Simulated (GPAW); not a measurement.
Here is a GPAW 26.7.0 calculation.

File run.py:

```python
from ase.filters import FrechetCellFilter
from ase.io import read, write
from ase.optimize import BFGS
from ase.units import GPa
from gpaw import GPAW, PW

atoms = read('POSCAR')

calc = GPAW(mode=PW(800),
            xc='PBE',
            kpts={'size': (5, 5, 5), 'gamma': True},
            occupations={'name': 'fermi-dirac', 'width': 0.05},
            nbands=49,
            convergence={'density': 1e-05, 'forces': 0.0001},
            maxiter=150,
            txt='gpaw.txt')
atoms.calc = calc
opt = BFGS(FrechetCellFilter(atoms, scalar_pressure=5 * GPa), trajectory='relax.traj', logfile='-')
done = opt.run(fmax=0.02, steps=60)
calc.write('gs.gpw')
write('result.traj', atoms)
print('Converged:', done)
print('Cell:', atoms.cell.cellpar().round(4))
print('Volume:', round(atoms.get_volume(), 4))
print(atoms.get_scaled_positions().round(5))
```

POSCAR

```
Zr3MoC
1.0
    4.9425100000      0.0000000000      0.0000000000
    0.0000000000      4.9425100000      0.0000000000
    0.0000000000      0.0000000000      4.9425100000
Zr Mo C
3 1 1
Direct
    0.5000000000      0.0000000000      0.0000000000
    0.0000000000      0.5000000000      0.0000000000
    0.0000000000      0.0000000000      0.5000000000
    0.0000000000      0.0000000000      0.0000000000
    0.5000000000      0.5000000000      0.5000000000
```

Potentials or basis: GPAW PAW data sets (gpaw-data 1.2.1), pw.

Launch:

```sh
$ OMP_NUM_THREADS=1 python run.py
```

(1) Estimate the relaxed cell.

(2) Predict the space group after relaxing (to 0.05 Å).

## Answers

(1) a = 4.848 Å, b = 4.848 Å, c = 4.848 Å, α = 90.00°, β = 90.00°, γ = 90.00°.

(2) Pm-3m (No. 221).

Caveat: the real-space grid changes only in steps as the cell moves.

Time and hardware: the PBE cell relaxation behind this (5 atoms in its input) took 1.7 min of wall time on one thread of Intel Xeon 6975P-C (Granite Rapids). The host was shared with other jobs, which can slow a run.
